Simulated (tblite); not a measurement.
# triplet Si2NH6ClO: levels of theory compared

Wanted: a comparison of 3 runs (GFN2-xTB, IPEA1-xTB, GFN1-xTB) of triplet Si2NH6ClO. 

The results are computed with tblite 0.8.0.

## Step 1: The molecule

Si2NH6ClO: 11 atoms, total charge 0, spin state triplet. As SMILES of the parent species, `O[SiH2]N[SiH2]Cl`. The coordinates come from a PBE0-D4/def2-TZVP relaxation. This is one conformer, not always the lowest. That shape belongs to the parent species and isn't relaxed for this state.

Bond lengths: O1–Si2 1.642 Å, Si2–N3 1.727 Å, N3–Si4 1.710 Å, Si4–Cl5 2.063 Å, O1–H6 0.958 Å, Si2–H7 1.485 Å, Si2–H8 1.479 Å, N3–H9 1.012 Å, Si4–H10 1.480 Å, Si4–H11 1.478 Å. Some angles: O1–Si2–N3 113.0°, Si2–N3–Si4 127.5°, N3–Si4–Cl5 113.2°, O1–Si2–H7 112.0°, O1–Si2–H8 103.5°, N3–Si2–H7 104.7°, N3–Si2–H8 111.4°, Si2–O1–H6 117.8°, Si2–N3–H9 116.1°, Si4–N3–H9 115.7°.

## Step 2: Energy and gradient at GFN2-xTB (run 1)

Input file xtb_job.py:

```python
import json
import numpy as np
from ase import Atoms
from tblite.ase import TBLite
from ase.units import kJ, mol as mol_
from ase.units import Debye

atoms = Atoms(
    symbols=["O", "Si", "N", "Si", "Cl", "H", "H", "H", "H", "H", "H"],
    positions=[
        [0.691400, 1.482300, -1.987300],
        [0.288700, 1.281600, -0.408000],
        [-0.671600, -0.127000, -0.129500],
        [-0.309000, -1.449600, 0.891500],
        [-0.947700, -1.177200, 2.833900],
        [1.200200, 0.789200, -2.410500],
        [1.484700, 1.098100, 0.453100],
        [-0.456300, 2.516200, -0.081200],
        [-1.611600, -0.106900, -0.503300],
        [-1.002000, -2.662500, 0.403400],
        [1.158400, -1.617200, 0.946000],
    ],
)
start = atoms.get_positions()

atoms.calc = TBLite(method="GFN2-xTB", charge=0, multiplicity=3, accuracy=0.1)
print(f"Potential energy: {atoms.get_potential_energy() / (kJ / mol_):.6f} kJ/mol")
print(f"Dipole: {np.linalg.norm(atoms.get_dipole_moment()) / Debye:.4f} D")
print("Charges:", np.round(atoms.get_charges(), 4))
print("Forces (eV/angstrom):")
for a, F in zip(atoms, atoms.get_forces()):
    print(f"{a.symbol:<2} {F[0]:11.6f} {F[1]:11.6f} {F[2]:11.6f}")
json.dump(dict(energy=atoms.get_potential_energy(), forces=atoms.get_forces().tolist(), dipole=atoms.get_dipole_moment().tolist(), charges=atoms.get_charges().tolist(),
               symbols=atoms.get_chemical_symbols(), start=start.tolist(), final=atoms.positions.tolist()), open("results.json", "w"))
```

Launch:

```sh
python xtb_job.py
```

The program printed:

```text
------------------------------------------------------------
  cycle        total energy    energy error   density error
------------------------------------------------------------
      1     -17.65575486370  -1.7772805E+01   3.6153942E-01
      2     -17.80441600192  -1.4866114E-01   2.3776064E-01
      3     -17.60436136322   2.0005464E-01   2.3465608E-01
      4     -17.73131696714  -1.2695560E-01   1.7144124E-01
      5     -17.87950756949  -1.4819060E-01   1.5011056E-01
      6     -17.86744076473   1.2066805E-02   1.3667445E-01
      7     -17.95938906470  -9.1948300E-02   7.2440742E-02
      8     -17.97052295897  -1.1133894E-02   5.8093288E-02
      9     -17.96889759734   1.6253616E-03   5.9818585E-02
     10     -17.97789352178  -8.9959244E-03   3.7035546E-02
     11     -17.97903892674  -1.1454050E-03   2.9826335E-02
     12     -17.97942631004  -3.8738329E-04   2.5190880E-02
     13     -17.97733973340   2.0865766E-03   2.4910336E-02
     14     -17.97940704777  -2.0673144E-03   1.5952142E-02
     15     -17.97946380067  -5.6752903E-05   1.5442262E-02
     16     -17.98014778018  -6.8397950E-04   9.9933224E-03
     17     -17.98016168811  -1.3907931E-05   9.8225782E-03
     18     -17.98055518575  -3.9349764E-04   5.5701164E-03
     19     -17.98071113517  -1.5594941E-04   1.7622392E-03
     20     -17.98071898957  -7.8544028E-06   1.2108483E-03
     21     -17.98072774052  -8.7509490E-06   2.9761763E-04
     22     -17.98072785297  -1.1245408E-07   2.4245746E-04
     23     -17.98072821188  -3.5890634E-07   2.0386097E-05
     24     -17.98072820417   7.7061344E-09   4.5658617E-05
     25     -17.98072820836  -4.1841837E-09   2.7735740E-05
     26     -17.98072821174  -3.3857468E-09   1.5924195E-05
     27     -17.98072821314  -1.3971473E-09   2.4698498E-06
     28     -17.98072821305   9.2036601E-11   4.4529926E-06
     29     -17.98072821314  -9.2065022E-11   1.7968390E-06
------------------------------------------------------------

 total:                                   0.036 sec
Potential energy: -47208.395428 kJ/mol
Dipole: 2.3512 D
Charges: [-0.4979  0.4708 -0.3843  0.3657 -0.2504  0.2941 -0.0773 -0.0232  0.1531
 -0.0112 -0.0396]
Forces (eV/angstrom):
O     0.143902   -0.154360   -0.068465
Si    1.178604    1.200340    0.068340
N    -0.670564    0.858277   -0.572972
Si    0.163362   -2.516639    0.685264
Cl    0.064395   -0.054976    0.364849
H    -0.128909    0.230827    0.043561
H    -0.146486   -0.206776   -0.294639
H    -0.257569   -0.348486   -0.214301
H    -0.209801   -0.066920   -0.202963
H    -0.189821    0.429777    0.031745
H     0.052888    0.628937    0.159580
```

It took 0.41 s on 1 thread of Intel Xeon at 2.50GHz (Skylake/Cascade Lake), shared host.

## Step 3: Energy and forces at IPEA1-xTB (run 2)

Input file run.py:

```python
import json
import numpy as np
from ase import Atoms
from ase.units import Bohr
from tblite.ase import TBLite
from ase.units import kcal, mol as mol_
from ase.units import Debye

system = Atoms(["O", "Si", "N", "Si", "Cl", "H", "H", "H", "H", "H", "H"], positions=Bohr * np.array([
    [1.306557, 2.801141, -3.755453],
    [0.545564, 2.421873, -0.771008],
    [-1.269140, -0.239995, -0.244720],
    [-0.583925, -2.739347, 1.684691],
    [-1.790893, -2.224586, 5.355295],
    [2.268049, 1.491372, -4.555185],
    [2.805676, 2.075108, 0.856235],
    [-0.862282, 4.754929, -0.153446],
    [-3.045483, -0.202012, -0.951099],
    [-1.893506, -5.031396, 0.762316],
    [2.189059, -3.056065, 1.787681],
]))
start = system.get_positions()

system.calc = TBLite(
    method="IPEA1-xTB",
    multiplicity=3,
    accuracy=0.1,
    spin_polarization=1.0,
)
print(f"Energy: {system.get_potential_energy() / (kcal / mol_):.6f} kcal/mol")
print(f"Dipole: {np.linalg.norm(system.get_dipole_moment()) / Debye:.4f} D")
for a, q in zip(system, system.get_charges()):
    print(f"{a.symbol}{a.index + 1} {q:+.4f}")
print("Forces (eV/angstrom):")
for a, F in zip(system, system.get_forces()):
    print(f"{a.symbol:<2} {F[0]:11.6f} {F[1]:11.6f} {F[2]:11.6f}")
json.dump(dict(energy=system.get_potential_energy(), forces=system.get_forces().tolist(), dipole=system.get_dipole_moment().tolist(), charges=system.get_charges().tolist(),
               symbols=system.get_chemical_symbols(), start=start.tolist(), final=system.positions.tolist()), open("results.json", "w"))
```

Launch:

```sh
python run.py
```

The program printed:

```text
------------------------------------------------------------
  cycle        total energy    energy error   density error
------------------------------------------------------------
      1     -19.47148044390  -1.9624308E+01   3.9918524E-01
      2     -19.33162021012   1.3986023E-01   3.3800017E-01
      3     -19.70117397576  -3.6955377E-01   1.9951884E-01
      4     -19.96791057769  -2.6673660E-01   1.2182615E-01
      5     -20.09975103581  -1.3184046E-01   7.3269142E-02
      6     -20.12884573226  -2.9094696E-02   5.8217329E-02
      7     -20.14160832325  -1.2762591E-02   3.6067970E-02
      8     -20.13992345263   1.6848706E-03   3.5156428E-02
      9     -20.14470934433  -4.7858917E-03   1.6870304E-02
     10     -20.14542855560  -7.1921127E-04   1.1298488E-02
     11     -20.14586835872  -4.3980312E-04   6.5501970E-03
     12     -20.14581715702   5.1201705E-05   6.1910579E-03
     13     -20.14602094062  -2.0378360E-04   1.7929832E-03
     14     -20.14601967922   1.2614030E-06   1.7858593E-03
     15     -20.14603377186  -1.4092642E-05   3.7262255E-04
     16     -20.14603343777   3.3408723E-07   4.0860818E-04
     17     -20.14603407125  -6.3348200E-07   1.7194089E-04
     18     -20.14603419132  -1.2006988E-07   4.7836826E-05
     19     -20.14603419982  -8.4959346E-09   1.2033646E-05
     20     -20.14603420010  -2.8355274E-10   6.9604074E-06
     21     -20.14603420032  -2.1545787E-10   3.4679781E-06
     22     -20.14603420037  -5.5056404E-11   1.6674336E-06
------------------------------------------------------------

 total:                                   0.039 sec
Energy: -12641.827322 kcal/mol
Dipole: 0.6945 D
O1 -0.3277
Si2 +0.2645
N3 -0.2574
Si4 +0.2389
Cl5 -0.1317
H6 +0.1220
H7 +0.0037
H8 -0.0028
H9 +0.1666
H10 -0.0394
H11 -0.0368
Forces (eV/angstrom):
O    -0.033901   -0.526126    2.513849
Si    1.350006    1.530851   -3.303831
N    -0.887657   -0.031674    0.978064
Si    0.079781   -1.875507    1.856467
Cl    0.601266   -0.216180   -1.522009
H     0.107605    0.217389   -1.246522
H    -1.452752    0.839897   -0.033491
H     0.949580   -0.933863    0.901209
H    -0.126850   -0.081947   -0.585892
H     0.669927    0.965960    0.434520
H    -1.257006    0.111200    0.007636
```

It took 0.39 s on 1 thread of Intel Xeon at 2.50GHz (Skylake/Cascade Lake), shared host.

## Step 4: Energy and gradient at GFN1-xTB (run 3)

Input file molecule.xyz:

```xyz
11

O      0.691400     1.482300    -1.987300
Si     0.288700     1.281600    -0.408000
N     -0.671600    -0.127000    -0.129500
Si    -0.309000    -1.449600     0.891500
Cl    -0.947700    -1.177200     2.833900
H      1.200200     0.789200    -2.410500
H      1.484700     1.098100     0.453100
H     -0.456300     2.516200    -0.081200
H     -1.611600    -0.106900    -0.503300
H     -1.002000    -2.662500     0.403400
H      1.158400    -1.617200     0.946000
```

Input file run.py:

```python
import json
import numpy as np
from tblite.interface import Calculator
from tblite.interface import symbols_to_numbers

symbols = list(map(str, np.loadtxt("molecule.xyz", skiprows=2, usecols=0, dtype=str, ndmin=1)))
numbers = np.array(symbols_to_numbers(symbols))
positions = np.loadtxt("molecule.xyz", skiprows=2, usecols=(1, 2, 3), ndmin=2) / 0.5291772

calc = Calculator("GFN1-xTB", numbers, positions, charge=0, uhf=2)
calc.set("accuracy", 0.1)
calc.add("spin-polarization", 1.0)
wfn = calc.singlepoint()

print(f"Total energy: {wfn.get('energy') * 27.211386:.8f} eV")
eps = np.atleast_2d(wfn.get("orbital-energies")) * 27.211386
occ = np.atleast_2d(wfn.get("orbital-occupations"))
filled = occ.sum(axis=0) if eps.shape[0] == 1 else occ[0]
homo = np.nonzero(filled > 0.5)[0].max()
print(f"HOMO {eps[0, homo]:.4f} eV")
if homo + 1 < eps.shape[1]:
    print(f"LUMO {eps[0, homo + 1]:.4f} eV, gap {eps[0, homo + 1] - eps[0, homo]:.4f} eV")
mu = wfn.get("dipole") * 2.541746
print(f"|mu|: {np.linalg.norm(mu):.4f} D, components " + " ".join(f"{c:.4f}" for c in mu))
q = wfn.get("charges")
g = wfn.get("gradient")
print("atom     charge      dE/dx        dE/dy        dE/dz   (Eh/bohr)")
for i, s in enumerate(symbols):
    print(f"{s:<2}{i + 1:<3} {q[i]:9.4f} {g[i, 0]:12.7f} {g[i, 1]:12.7f} {g[i, 2]:12.7f}")
print(f"gradient norm {np.linalg.norm(g):.6f} Eh/bohr")
out = {k: np.asarray(wfn.get(k)).tolist() for k in ("energy", "gradient", "charges", "dipole", "orbital-energies", "orbital-occupations")}
out.update(symbols=symbols, positions=(positions * 0.529177210903).tolist())
json.dump(out, open("results.json", "w"))
```

Launch:

```sh
python run.py
```

The program printed:

```text
------------------------------------------------------------
  cycle        total energy    energy error   density error
------------------------------------------------------------
      1     -18.90739826262  -1.9028426E+01   4.0663476E-01
      2     -18.96924493441  -6.1846672E-02   2.4269410E-01
      3     -18.81219267368   1.5705226E-01   2.1930988E-01
      4     -18.87678582266  -6.4593149E-02   1.4650565E-01
      5     -19.03603065928  -1.5924484E-01   1.0070573E-01
      6     -19.06189642263  -2.5865763E-02   6.5659674E-02
      7     -19.06537272132  -3.4762987E-03   4.7878755E-02
      8     -19.07046382111  -5.0910998E-03   1.7300687E-02
      9     -19.07079243977  -3.2861865E-04   4.2165820E-03
     10     -19.07089494651  -1.0250674E-04   2.0639426E-03
     11     -19.07089360024   1.3462665E-06   1.6552421E-03
     12     -19.07090910390  -1.5503664E-05   3.0683717E-04
     13     -19.07090905941   4.4492150E-08   3.2120401E-04
     14     -19.07090927652  -2.1710396E-07   8.9899305E-05
     15     -19.07090934780  -7.1284191E-08   2.0316074E-05
     16     -19.07090934620   1.5974031E-09   2.9120289E-05
     17     -19.07090934947  -3.2629188E-09   8.5302887E-06
     18     -19.07090934966  -1.9060664E-10   2.3108482E-06
     19     -19.07090934971  -5.2132521E-11   1.2772563E-06
------------------------------------------------------------

 total:                                   0.032 sec
Total energy: -518.94587569 eV
HOMO -4.7580 eV
LUMO -4.3678 eV, gap 0.3902 eV
|mu|: 2.7325 D, components -0.4584 -0.5330 -2.6406
atom     charge      dE/dx        dE/dy        dE/dz   (Eh/bohr)
O 1     -0.5098   -0.0069945    0.0049852   -0.0055804
Si2      0.3452   -0.0219132   -0.0404131    0.0020642
N 3     -0.2144    0.0192721   -0.0129420    0.0111913
Si4      0.2189    0.0019701    0.0566339   -0.0371582
Cl5     -0.1026   -0.0063162   -0.0006312    0.0051899
H 6      0.3347   -0.0021810   -0.0037211    0.0101136
H 7     -0.0637    0.0095987   -0.0052603    0.0086985
H 8     -0.0176   -0.0032816    0.0122274   -0.0000840
H 9      0.1314    0.0079585    0.0013108    0.0040491
H 10    -0.0496   -0.0082269   -0.0090064   -0.0000979
H 11    -0.0726    0.0101141   -0.0031832    0.0016140
gradient norm 0.091476 Eh/bohr
```

Wall time 0.25 s (1 thread of Intel Xeon at 2.50GHz (Skylake/Cascade Lake), shared host).

## Step 5: The series

| run | level | spin polarization | energy (Eh) | dipole moment (D) | largest force (eV/Å) | wall time |
| --- | --- | --- | --- | --- | --- | --- |
| 1 | GFN2-xTB | – | -17.980728 | 2.35 | 2.613 | 0.41 s |
| 2 | IPEA1-xTB | 1 | -20.146034 | 0.69 | 3.883 | 0.39 s |
| 3 | GFN1-xTB | 1 | -19.070909 | 2.73 | 3.485 | 0.25 s |

## Step 6: Summary of results

| quantity | value |
| --- | --- |
| run 3: total energy | -19.07091 Eh |
| run 3: dipole moment | 2.73 D |
| run 3: HOMO energy (α spin) | -4.76 eV |
| run 3: LUMO energy (α spin) | -4.37 eV |
| run 3: largest force on an atom | 3.485 eV/Å |

**Reading.** The dipole moment runs from 0.69 D (IPEA1-xTB) to 2.73 D (GFN1-xTB). All runs together took 1.1 s, the longest 0.41 s.
